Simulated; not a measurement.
# Rb2In: what a guessed cell relaxes into

The task: take a trial cell of Rb2In to zero force and stress.

Computed with an electronic-structure code (DFT PBE, scalar-relativistic, plane waves, PAW, unless a step's input says otherwise).

1 further run of the same task is left out (it didn't finish).

### Step 1. The system as given

Symmetry: Fm-3m, No. 225, cubic system. The conventional cell has a = 7.937 Å, b = 7.937 Å, c = 7.937 Å, α = 90.00°, β = 90.00°, γ = 90.00°. Rb (site symmetry -43m) has 4 In at 3.44 Å as nearest neighbours. In (site symmetry m-3m) has 8 Rb at 3.44 Å as nearest neighbours.

Coordinates:

```
CELL_PARAMETERS angstrom
0.00000 3.96853 3.96853
3.96853 0.00000 3.96853
3.96853 3.96853 0.00000
ATOMIC_POSITIONS crystal
Rb 0.25000 0.25000 0.25000
Rb 0.75000 0.75000 0.75000
In 0.00000 0.00000 0.00000
```

A structure generator made this guess: random cell by space group and Wyckoff sites (Fm-3m, No. 225). Lengths come from tabulated atomic sizes and are only a guess.

### Step 2. The guess as it stands, on a coarse mesh

Input file input.yaml:

```yaml
crystal:
  lattice:
    - [0.0, 3.96853097, 3.96853097]
    - [3.96853097, 0.0, 3.96853097]
    - [3.96853097, 3.96853097, 0.0]
  atoms:
    - { symbol: Rb, position: [0.25, 0.25, 0.25] }
    - { symbol: Rb, position: [0.75, 0.75, 0.75] }
    - { symbol: In, position: [0.0, 0.0, 0.0] }
basis:
  ecutwfc: 420
kpoints:
  mp_grid: { grid: [4, 4, 4] }
hamiltonian:
  xc: pbe
scf:
  occupations: { method: gaussian, width: 0.1 }
  lower_state_search: "off"
output:
  forces: true
  stress: true
  eigenvalues: true
```

On the command line:

```bash
$ dft run input.yaml --threads 1 --pin off --max-ram 2048MiB --backend cpu --events-out ev --progress --plain --runs-dir out
```

Log, shortened:

```text
Warning: RAYON_NUM_THREADS=1 ignored (pool sized by the plan → 1); use --threads N
[...]
Pseudopotentials: kind: paw
Pseudopotential: Rb, paw, valence charge 9, recommended cutoff 420 eV (normal), Rb.paw
Pseudopotential: In, paw, valence charge 13, recommended cutoff 420 eV (normal), In.paw
Functional definition: PBE
[...]
Crystal: 3 atoms, lattice volume = 125.003 Å³
Basis set: ecut = 420 eV, 2421 PW (Γ), exchange–correlation on 80×80×80 points (8 copies of the dense FFT grid, shifted against one another)
Bands: 20, of which v1, the nominal top of the filled ones, is band 16 counted from 1 (15 counted from 0)
Symmetry: 48 space group operations
Space group: Fm-3m (ITA 225), of the structure as read, at distance tolerance 5.0e-5 Å
k-points: 8 of 64
[...]
SCF iter   1: F=—  HF=-12131.266137 eV  |F-HF|=—  |Δ(HF+E_count)|=         —  Δρ=1.11e-3  dr2=2.21e-3  ethr=1.77e-3  ⟨swp⟩=6.8  Hψ=816  notcnv=0
[...]
SCF iter   7: F=-12131.265171 eV  HF=-12131.265171 eV  |F-HF|=1.82e-9  |Δ(HF+E_count)|=   1.91e-7  Δρ=3.36e-6  dr2=2.38e-8  ethr=3.23e-10  ⟨swp⟩=7.1  Hψ=806  notcnv=0
[...]
SCF converged after 7 iterations
Free energy (F): -12131.265171 eV
[...]
E sigma→0 (E₀):  -12131.247793 eV
Entropy (-TS):   -0.034755 eV (-11.585 meV/atom)
Fermi energy:    5.910346 eV
[...]
--- Forces (eV/Å), atoms counted from 1 ---
  atom   1  Rb     0.00000000    -0.00000000     0.00000000
  atom   2  Rb    -0.00000000     0.00000000     0.00000000
  atom   3  In    -0.00000000     0.00000000    -0.00000000
[...]
--- Stress (GPa, compression-positive) ---
        5.690091      -0.000000      -0.000000
       -0.000000       5.690091       0.000000
        0.000000      -0.000000       5.690091
  P = ⅓ Tr σ = 5.6901 GPa (56.901 kbar)
--- Band table (eV; the first three rows and the last of 8) ---
  k-point 0: bands = ["-22.1883", "-22.0936", "-8.9723", "-8.9723", "-8.9723", "-8.9162", "-8.9162", "-6.4356", "-6.4356", "-6.4356", "-6.1461", "-6.1461", "-6.1461", "0.0968", "5.7010", "5.7010", "5.7010", "7.5326", "8.4175", "8.4175"]
[...]
```

It took 1.3 s on 1 thread of Arm Neoverse V2, shared host; peak memory 0.33 GiB.

Read-out: pressure 5.7 GPa, largest force 0.00 eV/Å, gap on this mesh none (metal). A cheap, loose relaxation comes first.

### Step 3. Rough relaxation on the coarse mesh

input.yaml, as its differences from that of step 2:

```diff
@@ -22 +22,6 @@
   eigenvalues: true
+relax:
+  adjacent_minimum: "off"
+  f_tol: 0.04
+  max_steps: 70
+  cell: { stress_tol: 0.4 }
```

On the command line:

```bash
$ dft run input.yaml --threads 1 --pin off --max-ram 2048MiB --backend cpu --events-out ev --progress --plain --runs-dir out
```

Log:

```text
Warning: RAYON_NUM_THREADS=1 ignored (pool sized by the plan → 1); use --threads N
Engine: dft, aarch64-unknown-linux-gnu
Pseudopotentials: kind: paw
Pseudopotential: Rb, paw, valence charge 9, recommended cutoff 420 eV (normal), Rb.paw
Pseudopotential: In, paw, valence charge 13, recommended cutoff 420 eV (normal), In.paw
Functional definition: PBE
  parameter kappa = 0.804
  parameter beta = 0.06672455060314922
  exchange = pbe_x(kappa = kappa, mu = beta*pi^2/3)
  correlation = pbe_c(beta = beta)
Crystal: 3 atoms, lattice volume = 125.003 Å³
Basis set: ecut = 420 eV, 2421 PW (Γ), exchange–correlation on 80×80×80 points (8 copies of the dense FFT grid, shifted against one another)
Bands: 20, of which v1, the nominal top of the filled ones, is band 16 counted from 1 (15 counted from 0)
Symmetry: 48 space group operations
Space group: Fm-3m (ITA 225), of the structure as read, at distance tolerance 5.0e-5 Å
k-points: 8 of 64
Non-local potential: Rb, projectors of the file, l = 0: 3, l = 1: 2, l = 2: 2
Non-local potential: In, projectors of the file, l = 0: 2, l = 1: 2, l = 2: 2, l = 3: 2
PAW form: soft (Blöchl's): semilocal exchange-correlation on the pseudo side does not see the compensation charge
PAW one-centre angular grid: Rb, 110 points (default); XC on 64 Gauss nodes
PAW one-centre angular grid: In, 590 points (default); XC on 64 Gauss nodes
Initial density: superposition of atomic densities (neutral atoms: chi_scale 0, normalization atom), corrected by the library's trained network
Initial wavefunctions: pseudopotential atomic-orbital guess
Functional: x = pbe(κ = 0.804, μ = 0.2195149727645171), c = pbe(β = 0.06672455060314922)
SCF iter   1: F=—  HF=-12131.266137 eV  |F-HF|=—  |Δ(HF+E_count)|=         —  Δρ=1.11e-3  dr2=2.21e-3  ethr=1.77e-3  ⟨swp⟩=6.8  Hψ=816  notcnv=0
preconditioner: auto → LDOS  [insulator: Δε(μ)=0.135 eV  Ē_g=13.425 eV  σ=0.100 eV  W_gap=0.58  n_scr=14 (ndim 8)  ℏωp=17.3 eV  f_vac=0.016  D(μ)=6.95/eV (n_scr^D=64)  ε∞_Penn≈2.7  β→1.0]
SCF iter   2: F=—  HF=-12131.265624 eV  |F-HF|=—  |Δ(HF+E_count)|=   5.12e-4  Δρ=9.13e-4  dr2=2.07e-3  ethr=7.13e-6  ⟨swp⟩=2.1  Hψ=354  notcnv=0
SCF iter   3: F=—  HF=-12131.265212 eV  |F-HF|=—  |Δ(HF+E_count)|=   4.12e-4  Δρ=6.54e-4  dr2=8.30e-4  ethr=6.67e-6  ⟨swp⟩=2.0  Hψ=269  notcnv=0
SCF iter   4: F=—  HF=-12131.265134 eV  |F-HF|=—  |Δ(HF+E_count)|=   7.79e-5  Δρ=2.86e-4  dr2=2.64e-4  ethr=2.68e-6  ⟨swp⟩=2.0  Hψ=199  notcnv=0
SCF iter   5: F=—  HF=-12131.265154 eV  |F-HF|=—  |Δ(HF+E_count)|=   1.98e-5  Δρ=4.69e-5  dr2=2.49e-6  ethr=8.50e-7  ⟨swp⟩=3.0  Hψ=277  notcnv=0
SCF iter   6: F=—  HF=-12131.265171 eV  |F-HF|=—  |Δ(HF+E_count)|=   1.62e-5  Δρ=1.42e-5  dr2=2.82e-7  ethr=8.04e-9  ⟨swp⟩=2.0  Hψ=272  notcnv=0
SCF iter   7: F=-12131.265171 eV  HF=-12131.265171 eV  |F-HF|=1.87e-9  |Δ(HF+E_count)|=   1.91e-7  Δρ=3.36e-6  dr2=2.39e-8  ethr=3.23e-10  ⟨swp⟩=7.1  Hψ=806  notcnv=0
SCF 1 converged in 7 iterations: F = -12131.265171 eV  dr2 = 2.39e-8
relax step   1: F+E_penalty+E_count = -12131.26517072 eV  Δ(F+E_penalty+E_count) = +0.000e0 eV  max|allowed force component| = 1.079e-17 eV/Å  Δτ_max = 0.0000 Å  P = +5.690 GPa  Ω = 125.003 Å³  (7 SCF iters, dr2 threshold 1.00e-7 eV, accepted)
Crystal: 3 atoms, lattice volume = 144.190 Å³
Basis set: ecut = 420 eV, 2741 PW (Γ), exchange–correlation on 80×80×80 points (8 copies of the dense FFT grid, shifted against one another)
Initial density: handed on by an earlier stage of this run
Initial wavefunctions: those handed on with the density
iter 1 solved again at ethr=3.41e-5 eV; its pass at ethr=3.10e-3 eV (dr2=1.06e-2 eV) is discarded
SCF iter   1: F=—  HF=-12131.769180 eV  |F-HF|=—  |Δ(HF+E_count)|=         —  Δρ=2.28e-3  dr2=1.13e-2  ethr=3.41e-5  ⟨swp⟩=1.8  Hψ=1031  notcnv=0
preconditioner: auto → LDOS  [insulator: Δε(μ)=0.165 eV  Ē_g=13.260 eV  σ=0.100 eV  W_gap=0.55  n_scr=14 (ndim 8)  ℏωp=16.1 eV  f_vac=0.037  D(μ)=5.50/eV (n_scr^D=58)  ε∞_Penn≈2.5  β→1.0]
SCF iter   2: F=—  HF=-12131.768335 eV  |F-HF|=—  |Δ(HF+E_count)|=   8.45e-4  Δρ=2.11e-3  dr2=5.34e-3  ethr=3.41e-5  ⟨swp⟩=2.0  Hψ=278  notcnv=0
SCF iter   3: F=—  HF=-12131.766051 eV  |F-HF|=—  |Δ(HF+E_count)|=   2.28e-3  Δρ=2.85e-4  dr2=1.71e-4  ethr=1.72e-5  ⟨swp⟩=2.0  Hψ=269  notcnv=0
SCF iter   4: F=—  HF=-12131.766106 eV  |F-HF|=—  |Δ(HF+E_count)|=   5.49e-5  Δρ=8.05e-5  dr2=2.72e-5  ethr=5.52e-7  ⟨swp⟩=2.0  Hψ=269  notcnv=0
SCF iter   5: F=—  HF=-12131.766117 eV  |F-HF|=—  |Δ(HF+E_count)|=   1.13e-5  Δρ=3.48e-5  dr2=6.00e-6  ethr=8.79e-8  ⟨swp⟩=2.0  Hψ=181  notcnv=0
SCF iter   6: F=—  HF=-12131.766117 eV  |F-HF|=—  |Δ(HF+E_count)|=   4.34e-7  Δρ=1.66e-5  dr2=1.13e-6  ethr=1.94e-8  ⟨swp⟩=2.0  Hψ=181  notcnv=0
SCF iter   7: F=-12131.766117 eV  HF=-12131.766117 eV  |F-HF|=1.38e-8  |Δ(HF+E_count)|=   4.11e-9  Δρ=4.85e-6  dr2=7.99e-8  ethr=9.68e-10  ⟨swp⟩=6.6  Hψ=771  notcnv=0
SCF 2 converged in 7 iterations: F = -12131.766117 eV  dr2 = 7.99e-8
relax step   2: F+E_penalty+E_count = -12131.76611701 eV  Δ(F+E_penalty+E_count) = -5.009e-1 eV  max|allowed force component| = 7.710e-17 eV/Å  Δτ_max = 0.0000 Å  P = +2.929 GPa  Ω = 144.190 Å³  energy of the carried Pulay correction = -9.046e-4 eV  (7 SCF iters, dr2 threshold 3.00e-7 eV, accepted)
Crystal: 3 atoms, lattice volume = 165.059 Å³
Basis set: ecut = 420 eV, 3215 PW (Γ), exchange–correlation on 80×80×80 points (8 copies of the dense FFT grid, shifted against one another)
iter 1 solved again at ethr=3.45e-5 eV; its pass at ethr=3.10e-3 eV (dr2=1.07e-2 eV) is discarded
SCF iter   1: F=—  HF=-12132.025920 eV  |F-HF|=—  |Δ(HF+E_count)|=         —  Δρ=1.85e-3  dr2=1.11e-2  ethr=3.45e-5  ⟨swp⟩=1.5  Hψ=1002  notcnv=0
preconditioner: auto → LDOS  [insulator: Δε(μ)=0.140 eV  Ē_g=13.193 eV  σ=0.100 eV  W_gap=0.59  n_scr=26 (ndim 8)  ℏωp=15.0 eV  f_vac=0.055  D(μ)=4.73/eV (n_scr^D=26)  ε∞_Penn≈2.3  β→1.0]
SCF iter   2: F=—  HF=-12132.023795 eV  |F-HF|=—  |Δ(HF+E_count)|=   2.13e-3  Δρ=1.67e-3  dr2=3.66e-3  ethr=3.45e-5  ⟨swp⟩=2.0  Hψ=269  notcnv=0
SCF iter   3: F=—  HF=-12132.022438 eV  |F-HF|=—  |Δ(HF+E_count)|=   1.36e-3  Δρ=3.30e-4  dr2=3.02e-4  ethr=1.18e-5  ⟨swp⟩=2.0  Hψ=266  notcnv=0
SCF iter   4: F=—  HF=-12132.022425 eV  |F-HF|=—  |Δ(HF+E_count)|=   1.21e-5  Δρ=9.47e-5  dr2=3.37e-5  ethr=9.73e-7  ⟨swp⟩=2.0  Hψ=266  notcnv=0
SCF iter   5: F=—  HF=-12132.022459 eV  |F-HF|=—  |Δ(HF+E_count)|=   3.36e-5  Δρ=2.13e-5  dr2=1.55e-6  ethr=1.09e-7  ⟨swp⟩=3.0  Hψ=278  notcnv=0
SCF iter   6: F=-12132.022460 eV  HF=-12132.022460 eV  |F-HF|=7.42e-8  |Δ(HF+E_count)|=   5.58e-7  Δρ=6.49e-6  dr2=1.30e-7  ethr=9.68e-10  ⟨swp⟩=6.8  Hψ=786  notcnv=0
SCF 3 converged in 6 iterations: F = -12132.022460 eV  dr2 = 1.30e-7
relax step   3: F+E_penalty+E_count = -12132.02245963 eV  Δ(F+E_penalty+E_count) = -2.563e-1 eV  max|allowed force component| = 9.098e-17 eV/Å  Δτ_max = 0.0000 Å  P = +1.164 GPa  Ω = 165.059 Å³  energy of the carried Pulay correction = -1.685e-3 eV  (6 SCF iters, dr2 threshold 3.00e-7 eV, accepted)
Crystal: 3 atoms, lattice volume = 182.411 Å³
Basis set: ecut = 420 eV, 3527 PW (Γ), exchange–correlation on 80×80×80 points (8 copies of the dense FFT grid, shifted against one another)
iter 1 solved again at ethr=1.69e-5 eV; its pass at ethr=3.10e-3 eV (dr2=5.22e-3 eV) is discarded
SCF iter   1: F=—  HF=-12132.094596 eV  |F-HF|=—  |Δ(HF+E_count)|=         —  Δρ=1.30e-3  dr2=7.14e-3  ethr=1.69e-5  ⟨swp⟩=2.1  Hψ=1054  notcnv=0
eigensolver tolerance schedule calibrated: the retry pair's looser diagonalisation under-reported the residual by θ = 0.27 (0.12/decade); ethr = c·dr2/N_el runs at the constant in force after the calibration composes with the one it found (an armed cap, an earlier calibration), c = 7.1e-2
preconditioner: auto → LDOS  [insulator: Δε(μ)=0.221 eV  Ē_g=4.036 eV  σ=0.100 eV  W_gap=0.66  n_scr=26 (ndim 8)  ℏωp=6.1 eV  f_vac=0.070  D(μ)=4.67/eV (n_scr^D=26)  ε∞_Penn≈3.3  β→1.0]
SCF iter   2: F=—  HF=-12132.092585 eV  |F-HF|=—  |Δ(HF+E_count)|=   2.01e-3  Δρ=9.92e-4  dr2=1.48e-3  ethr=1.64e-5  ⟨swp⟩=2.0  Hψ=269  notcnv=0
SCF iter   3: F=—  HF=-12132.092259 eV  |F-HF|=—  |Δ(HF+E_count)|=   3.27e-4  Δρ=3.47e-4  dr2=3.36e-4  ethr=3.39e-6  ⟨swp⟩=2.0  Hψ=266  notcnv=0
SCF iter   4: F=—  HF=-12132.092212 eV  |F-HF|=—  |Δ(HF+E_count)|=   4.64e-5  Δρ=1.18e-4  dr2=6.66e-5  ethr=7.71e-7  ⟨swp⟩=2.0  Hψ=266  notcnv=0
SCF iter   5: F=—  HF=-12132.092213 eV  |F-HF|=—  |Δ(HF+E_count)|=   1.02e-6  Δρ=2.34e-5  dr2=2.85e-6  ethr=1.53e-7  ⟨swp⟩=2.0  Hψ=266  notcnv=0
SCF iter   6: F=-12132.092214 eV  HF=-12132.092214 eV  |F-HF|=3.64e-8  |Δ(HF+E_count)|=   3.34e-7  Δρ=5.92e-6  dr2=1.64e-7  ethr=6.90e-10  ⟨swp⟩=4.4  Hψ=846  notcnv=0
SCF 4 converged in 6 iterations: F = -12132.092214 eV  dr2 = 1.64e-7
relax step   4: F+E_penalty+E_count = -12132.09221353 eV  Δ(F+E_penalty+E_count) = -6.975e-2 eV  max|allowed force component| = 1.318e-16 eV/Å  Δτ_max = 0.0000 Å  P = +0.182 GPa  Ω = 182.411 Å³  energy of the carried Pulay correction = -2.219e-3 eV  (6 SCF iters, dr2 threshold 3.00e-7 eV, accepted)
Basis set: ecut = 420 eV, 3527 PW (Γ), exchange–correlation on 90×90×90 points (8 copies of the dense FFT grid, shifted against one another)
Initial wavefunctions: pseudopotential atomic-orbital guess (no wavefunctions were taken with the density)
iter 1 solved again at ethr=6.94e-7 eV; its pass at ethr=3.10e-3 eV (dr2=2.15e-4 eV) is discarded
SCF iter   1: F=—  HF=-12132.103671 eV  |F-HF|=—  |Δ(HF+E_count)|=         —  Δρ=3.32e-4  dr2=5.83e-5  ethr=6.94e-7  ⟨swp⟩=3.4  Hψ=1278  notcnv=0
preconditioner: auto → LDOS  [insulator: Δε(μ)=0.227 eV  Ē_g=13.071 eV  σ=0.100 eV  W_gap=0.66  n_scr=26 (ndim 8)  ℏωp=14.3 eV  f_vac=0.060  D(μ)=4.67/eV (n_scr^D=26)  ε∞_Penn≈2.2  β→1.0]
SCF iter   2: F=—  HF=-12132.103744 eV  |F-HF|=—  |Δ(HF+E_count)|=   7.33e-5  Δρ=1.92e-4  dr2=4.61e-5  ethr=1.88e-7  ⟨swp⟩=2.0  Hψ=266  notcnv=0
SCF iter   3: F=—  HF=-12132.103725 eV  |F-HF|=—  |Δ(HF+E_count)|=   1.88e-5  Δρ=2.92e-5  dr2=1.38e-6  ethr=1.49e-7  ⟨swp⟩=2.0  Hψ=266  notcnv=0
SCF iter   4: F=—  HF=-12132.103781 eV  |F-HF|=—  |Δ(HF+E_count)|=   5.58e-5  Δρ=5.94e-6  dr2=2.27e-7  ethr=4.47e-9  ⟨swp⟩=2.0  Hψ=269  notcnv=0
SCF iter   5: F=—  HF=-12132.103781 eV  |F-HF|=—  |Δ(HF+E_count)|=   3.28e-8  Δρ=2.92e-6  dr2=4.14e-8  ethr=7.33e-10  ⟨swp⟩=2.0  Hψ=178  notcnv=0
SCF iter   6: F=—  HF=-12132.103781 eV  |F-HF|=—  |Δ(HF+E_count)|=   1.58e-9  Δρ=8.34e-7  dr2=2.71e-9  ethr=1.34e-10  ⟨swp⟩=2.0  Hψ=178  notcnv=0
SCF iter   7: F=-12132.103781 eV  HF=-12132.103781 eV  |F-HF|=1.64e-11  |Δ(HF+E_count)|=  4.82e-10  Δρ=1.11e-7  dr2=3.84e-11  ethr=6.19e-12  ⟨swp⟩=4.8  Hψ=572  notcnv=0
SCF 5 converged in 7 iterations: F = -12132.103781 eV  dr2 = 3.84e-11
relax step   5: F+E_penalty+E_count = -12132.10378088 eV  Δ(F+E_penalty+E_count) = -1.157e-2 eV  max|allowed force component| = 1.041e-16 eV/Å  Δτ_max = 0.0000 Å  P = +0.337 GPa  Ω = 182.411 Å³  stress off target by 3.37e-1 GPa  SCF on the basis re-selected at this cell (its energy is not comparable with the rows above)  (7 SCF iters)
basis re-selected at this cell: Δ(F+E_penalty+E_count) = -1.157e-2 eV, ΔP = +0.155 GPa vs the last step (what re-selecting the basis moved, of the pressure what is left beyond the Pulay correction that the steps carried, after the strain that the cell walked since its last selection, with what the two solves' SCF thresholds leave and, on support functions, any second-order correction that the steps lacked; it is no measure of the basis error at this ecutwfc). The dense FFT grid was sized anew with the basis: this SCF ran on 45×45×45 points, the steps before it on 40×40×40, so part of this shift can come from that change (see relax.cell in the input reference). This SCF's stress stands 3.37e-1 GPa from its target on what of the cell is left free (relax.cell.stress_tol is 4.00e-1 GPa) and its largest allowed force component is 1.04e-16 eV/Å (relax.f_tol is 4.00e-2 eV/Å): within both
SCF converged after 7 iterations
Free energy (F): -12132.103781 eV
Harris-Foulkes:  -12132.103781 eV  (|F-HF|=1.64e-11)
Internal energy: -12132.080452 eV  (E = F + TS)
E sigma→0 (E₀):  -12132.092116 eV
Entropy (-TS):   -0.023329 eV (-7.776 meV/atom)
Fermi energy:    3.193933 eV
--- Per-component energies (eV) ---
  E_band       = -319.546613
  E_kinetic    = 623.175824
  E_local      = -2988.475779  (includes V_loc(G=0)·N_el)
  E_nonlocal   = 712.718623
  E_hartree    = 1037.456460
  E_xc         = -474.731458
  E_vxc        = -370.436074  (∫ρ·V_xc dr)
  E_paw        = -9387.206870  (= ΣΔE_a)
  E_vpaw       = -371.442361  (= ΣTr[D̂ρ^β])
  E_aug_tail   = 0.000024  (compensation charges beyond the density's cutoff)
  E_ewald      = -1655.017275
  E_smearing   = -0.023329  (= −TS)
  E_closure    = 0.000000  (closes the sum)
  Σ components = -12132.103781   (vs F -12132.103781, Δ=0.00e0)
--- Forces (eV/Å), atoms counted from 1 ---
  atom   1  Rb     0.00000000     0.00000000     0.00000000
  atom   2  Rb    -0.00000000    -0.00000000    -0.00000000
  atom   3  In    -0.00000000     0.00000000    -0.00000000
  max |Σ_I F_I| component: 5.55e-17 eV/Å
--- Stress (GPa, compression-positive) ---
        0.336822       0.000000       0.000000
        0.000000       0.336822       0.000000
       -0.000000       0.000000       0.336822
  P = ⅓ Tr σ = 0.3368 GPa (3.368 kbar)
--- Band table (eV; the first three rows and the last of 8) ---
  k-point 0: bands = ["-24.9676", "-24.9485", "-11.5493", "-11.5493", "-11.5493", "-11.5354", "-11.5354", "-9.1216", "-9.1216", "-9.1216", "-9.0109", "-9.0109", "-9.0109", "-2.0262", "3.3911", "3.3911", "3.3911", "4.0592", "5.9063", "5.9063"]
  k-point 1: bands = ["-24.9647", "-24.9512", "-11.5487", "-11.5487", "-11.5472", "-11.5354", "-11.5354", "-9.1156", "-9.1074", "-9.1074", "-9.0353", "-9.0287", "-9.0287", "-1.8804", "2.6157", "3.4779", "3.4779", "5.2276", "5.9227", "5.9227"]
  k-point 2: bands = ["-24.9579", "-24.9579", "-11.5481", "-11.5481", "-11.5450", "-11.5354", "-11.5354", "-9.0901", "-9.0789", "-9.0744", "-9.0744", "-9.0652", "-9.0652", "-1.7256", "2.2987", "3.5653", "3.5653", "5.3353", "6.0169", "6.0169"]
  k-point 7: bands = ["-24.9579", "-24.9579", "-11.5468", "-11.5459", "-11.5459", "-11.5357", "-11.5353", "-9.1754", "-9.1636", "-9.0735", "-9.0735", "-8.9869", "-8.9846", "-1.6363", "2.7473", "2.7473", "3.4243", "4.7385", "6.3102", "6.3102"]
--- Relaxed structure (4 steps of the walk, 4 accepted, 1 SCFs on fresh bases) ---
  F+E_penalty+E_count = -12132.10378088 eV   max|allowed force component| = 1.041e-16 eV/Å   (the final SCF, on the basis selected at the relaxed cell)
  cell:  # Å, volume = 182.4111 Å³
    - [6.369215041119491e-36, 4.5013259303033895, 4.5013259303033895]
    - [4.5013259303033895, 1.7833802115134555e-34, 4.5013259303033895]
    - [4.5013259303033895, 4.5013259303033895, 1.4012273090462878e-34]
  atoms:
    - { symbol: Rb, position: [0.25, 0.25, 0.25] }
    - { symbol: Rb, position: [0.75, 0.75, 0.75] }
    - { symbol: In, position: [2.483794765870731e-34, -5.853936917662767e-34, -8.054639742782965e-35] }
```

Run time: 7.3 s. Hardware: 1 thread of Arm Neoverse V2, shared host; peak memory 0.4 GiB.

Step by step:

| step | E - E(step 1) (eV/cell) | largest force component (eV/Å) | pressure (GPa) | volume (Å³) |
| --- | --- | --- | --- | --- |
| 1 | 0.0000 | 0.0000 | 5.69 | 125.00 |
| 2 | -0.5009 | 0.0000 | 2.93 | 144.19 |
| 3 | -0.7573 | 0.0000 | 1.16 | 165.06 |
| 4 | -0.8270 | 0.0000 | 0.18 | 182.41 |
| 5 | -0.8386 | 0.0000 | 0.34 | 182.41 |

Step 1 is the start. Step 5 repeats the geometry before it on a plane-wave basis chosen anew for that cell, so its energy need not be comparable with the rows above.

Lengths and angles in the start's conventional setting:

|  | before | after | change |
| --- | --- | --- | --- |
| a (Å) | 7.937 | 9.003 | +13.4 % |
| b (Å) | 7.937 | 9.003 | +13.4 % |
| c (Å) | 7.937 | 9.003 | +13.4 % |
| volume (Å³/atom) | 41.67 | 60.80 | +45.9 % |
| shortest distance (Å) | 3.437 | 3.898 | +13.4 % |
| space group (0.01 Å) | Fm-3m | Fm-3m | same |

Forces and stress were held to the start's 48 operations: a distortion of lower symmetry was not tested.

[end of part 1 of 2]
